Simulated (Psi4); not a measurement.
**CH5Bi (BiH2Me): wB97M-V/def2-SVPD (core potential)**

What is the energy change on altering one bond length of CH5Bi (BiH2Me) at wB97M-V/def2-SVPD (core potential)? 

Program for the calculation: Psi4 1.11.

2 further runs of the same task are left out: 1 that didn't finish, 1 set aside as unsound or not needed.

### 1 The structure to begin with

The species is CH5Bi (7 atoms), meant as a singlet with charge 0. SMILES: `[H][Bi]([H])[CH3]`. Geometry: a GFN2-xTB relaxation, a rough one for these elements and not checked as a minimum.

Bond lengths: Bi1–C4 2.275 Å, Bi1–H2 1.777 Å, Bi1–H3 1.777 Å, C4–H5 1.082 Å, C4–H6 1.079 Å, C4–H7 1.082 Å. Angles: Bi1–C4–H5 109.5°, Bi1–C4–H6 109.5°, Bi1–C4–H7 109.8°, H2–Bi1–C4 91.5°, H3–Bi1–C4 91.7°, H5–C4–H6 109.3°, H5–C4–H7 109.3°, H6–C4–H7 109.3°, H2–Bi1–H3 88.8°.

### 2 A single-point energy at wB97M-V/def2-SVPD (core potential)

File input.json:

```json
{
  "schema_name": "qcschema_input",
  "schema_version": 1,
  "molecule": {
    "schema_name": "qcschema_molecule",
    "schema_version": 2,
    "symbols": ["Bi", "H", "H", "C", "H", "H", "H"],
    "geometry": [0.92407607, 1.69561346, 2.04012943, 3.68375652, 1.6649243, 0.12710298, -0.37167133, 4.03634162, 0.00999665, -0.84788232, -1.46941324, -0.26870016, 0.17538548, -3.20820694, 0.05805239, -0.76275016, -0.9977565, -2.25092838, -2.80093316, -1.72150271, 0.28434709],
    "molecular_charge": 0,
    "molecular_multiplicity": 1,
    "fix_symmetry": "c1",
    "fix_com": true,
    "fix_orientation": true
  },
  "driver": "energy",
  "model": {
    "method": "wb97m-v",
    "basis": "def2-SVPD"
  },
  "keywords": {
    "puream": true,
    "e_convergence": 1e-09,
    "d_convergence": 1e-08,
    "scf_type": "pk",
    "dft_radial_points": 99,
    "dft_spherical_points": 590
  }
}
```

Command:

```
psi4 --qcschema input.json -n 1 --memory 1600MB
```

stdout, cut to the lines that bear on the results:

```text
[...]
    !!!  WARNING: ECP capability is in beta. Please check occupations closely.  !!!
[...]
  Running in c1 symmetry.
[...]
  Nuclear repulsion =   71.754712102007048
[...]
  Multiplicity = 1
[...]
  Nalpha       = 17
  Nbeta        = 17
[...]
    Number of basis functions: 92
[...]
   @RKS iter   1:  -255.30757695221968   -1.73652e+00   7.26358e-03 ADIIS/DIIS
[...]
   @RKS iter  11:  -255.56651181035423   -8.12861e-12   5.59239e-09 DIIS
[...]
    Orbital Energies [Eh]
    ---------------------
    Doubly Occupied:
       1A    -10.353035     2A     -6.109552     3A     -3.836465
       4A     -3.836254     5A     -3.831231     6A     -1.171215
       7A     -1.170091     8A     -1.164810     9A     -1.164785
      10A     -1.161170    11A     -0.807729    12A     -0.695493
      13A     -0.506327    14A     -0.504770    15A     -0.399948
      16A     -0.387094    17A     -0.339907
[...]
  @RKS Final Energy:  -255.56651181035423
   => Energetics <=
    Nuclear Repulsion Energy =             71.7547121020070477
    One-Electron Energy =                -569.9685336379679939
    Two-Electron Energy =                 258.9923690127616283
    DFT Exchange-Correlation Energy =     -16.4733844315643516
    Empirical Dispersion Energy =           0.0000000000000000
    VV10 Nonlocal Energy =                  0.1283251444094095
    Total Energy =                       -255.5665118103542568
[...]
 Multipole Moments:
 ------------------------------------------------------------------------------------
     Multipole            Electronic (a.u.)      Nuclear  (a.u.)        Total (a.u.)
 ------------------------------------------------------------------------------------
 L = 1.  Multiply by 2.5417464519 to convert [e a0] to [Debye]
 Dipole X            :        -16.2018681           16.0902430           -0.1116251
 Dipole Y            :        -30.1347739           29.9564299           -0.1783440
 Dipole Z            :        -43.2817883           43.5393467            0.2575584
 Magnitude           :                                                    0.3325704
[...]
```

The result, in JSON:

```text
{
 "driver": "energy",
 "model": {
  "method": "wb97m-v",
  "basis": "def2-SVPD"
 },
 "success": true,
 "return_result": -255.56651181035423,
 "properties": {
  "calcinfo_nbasis": 92,
  "calcinfo_nmo": 92,
  "calcinfo_nalpha": 17,
  "calcinfo_nbeta": 17,
  "calcinfo_natom": 7,
  "nuclear_repulsion_energy": 71.75471210200705,
  "return_energy": -255.56651181035423,
  "scf_one_electron_energy": -569.968533637968,
  "scf_two_electron_energy": 258.9923690127616,
  "scf_vv10_energy": 0.12832514440940954,
  "scf_xc_energy": -16.47338443156435,
  "scf_dipole_moment": [-0.11162506029368302, -0.17834399304075532, 0.2575583589757642],
  "scf_total_energy": -255.56651181035423,
  "scf_iterations": 11
 }
}
```

It took 3.7 min on 1 thread of AMD EPYC 7R43 (Zen 3), shared host; peak memory 0.92 GiB.

### 3 The distorted shape at the same level

File ch5bi.xyz:

```xyz
7
CH5Bi
Bi     0.475486     0.822410     1.394247
H      1.935846     0.806170     0.381917
H     -0.210194     2.061070     0.319947
C     -0.462194    -0.852450     0.172467
H      0.079296    -1.772580     0.345377
H     -0.403630    -0.527990    -1.191140
H     -1.495704    -0.985850     0.465127
```

File job.py:

```python
import psi4

psi4.set_memory('1600 MB')
psi4.set_num_threads(1)
psi4.set_output_file('run.log', False)

with open('ch5bi.xyz') as f:
    atoms = ''.join(f.readlines()[2:])
geom = psi4.geometry('0 1\n' + atoms + 'symmetry c1')

psi4.set_options({
    'puream': True,
    'e_convergence': 1e-09,
    'd_convergence': 1e-08,
    'scf_type': 'pk',
    'dft_radial_points': 99,
    'dft_spherical_points': 590,
})

e_tot = psi4.energy('wb97m-v/def2-SVPD')
print(f'total energy {e_tot:.8f} hartree = {e_tot * 27.211386:.5f} eV')
for k, v in sorted(psi4.core.scalar_variables().items()):
    print(f'{k:45s} {v:18.10f}')
```

Command:

```
python job.py
```

run.log, cut to the lines that bear on the results:

```text
[...]
    !!!  WARNING: ECP capability is in beta. Please check occupations closely.  !!!
[...]
  Running in c1 symmetry.
[...]
  Nuclear repulsion =   70.673020153709587
[...]
  Multiplicity = 1
[...]
  Nalpha       = 17
  Nbeta        = 17
[...]
    Number of basis functions: 92
[...]
   @RKS iter   1:  -255.26531086089381   -1.77901e+00   7.15868e-03 ADIIS/DIIS
[...]
   @RKS iter  11:  -255.53169514438562   -1.07434e-11   7.55303e-09 DIIS
[...]
    Orbital Energies [Eh]
    ---------------------
    Doubly Occupied:
       1A    -10.379207     2A     -6.111294     3A     -3.838143
       4A     -3.838133     5A     -3.832905     6A     -1.172861
       7A     -1.171995     8A     -1.166523     9A     -1.166471
      10A     -1.162794    11A     -0.794068    12A     -0.691603
      13A     -0.509367    14A     -0.458120    15A     -0.400851
      16A     -0.389248    17A     -0.337742
[...]
  @RKS Final Energy:  -255.53169514438562
   => Energetics <=
    Nuclear Repulsion Energy =             70.6730201537095866
    One-Electron Energy =                -567.8145752302579012
    Two-Electron Energy =                 257.8837721091098842
    DFT Exchange-Correlation Energy =     -16.4020607135675860
    Empirical Dispersion Energy =           0.0000000000000000
    VV10 Nonlocal Energy =                  0.1281485366204522
    Total Energy =                       -255.5316951443855942
[...]
 Multipole Moments:
 ------------------------------------------------------------------------------------
     Multipole            Electronic (a.u.)      Nuclear  (a.u.)        Total (a.u.)
 ------------------------------------------------------------------------------------
 L = 1.  Multiply by 2.5417464519 to convert [e a0] to [Debye]
 Dipole X            :         11.3063208          -11.3959854           -0.0896646
 Dipole Y            :         20.3919346          -20.5414095           -0.1494749
 Dipole Z            :         20.6926176          -20.3466836            0.3459340
 Magnitude           :                                                    0.3873665
[...]
```

Standard output:

```text
total energy -255.53169514 hartree = -6953.37159 eV
CURRENT ENERGY                                   -255.5316951444
CURRENT REFERENCE ENERGY                         -255.5316951444
DD SOLVATION ENERGY                                 0.0000000000
DFT FUNCTIONAL TOTAL ENERGY                      -255.5316951444
DFT TOTAL ENERGY                                 -255.5316951444
DFT VV10 ENERGY                                     0.1281485366
DFT XC ENERGY                                     -16.4020607136
GRID ELECTRONS ALPHA                               17.0000007906
GRID ELECTRONS BETA                                17.0000007906
GRID ELECTRONS TOTAL                               34.0000015812
NUCLEAR REPULSION ENERGY                           70.6730201537
ONE-ELECTRON ENERGY                              -567.8145752303
PCM POLARIZATION ENERGY                             0.0000000000
PE ENERGY                                           0.0000000000
SCF ITERATION ENERGY                             -255.5316951444
SCF ITERATIONS                                     11.0000000000
SCF TOTAL ENERGY                                 -255.5316951444
TWO-ELECTRON ENERGY                               257.8837721091
XC GRID RADIAL POINTS                              99.0000000000
XC GRID SPHERICAL POINTS                          590.0000000000
XC GRID TOTAL POINTS                           389903.0000000000
```

Run time: 4.4 min. Hardware: 1 thread of AMD EPYC 7R43 (Zen 3), shared host; peak memory 0.92 GiB.

### 4 Outcome

Level: wB97M-V/def2-SVPD (core potential).

| quantity | value |
| --- | --- |
| first shape: total energy | -255.56651 Eh |
| first shape: dipole moment | 0.85 D |
| first shape: HOMO energy | -9.25 eV |
| first shape: LUMO energy | 1.11 eV |
| first shape: HOMO–LUMO gap | 10.36 eV |
| distorted shape: total energy | -255.53170 Eh |
| distorted shape: dipole moment | 0.98 D |
| distorted shape: HOMO energy | -9.19 eV |
| distorted shape: LUMO energy | 0.96 eV |
| distorted shape: HOMO–LUMO gap | 10.15 eV |
| energy change with the C4–H6 bond stretched from 1.079 to 1.403 Å | 0.947 eV |

In words: With the C4–H6 bond stretched from 1.079 to 1.403 Å the energy rises by 0.95 eV (21.8 kcal/mol). The first shape isn't relaxed at this level, so the change isn't measured from a minimum.
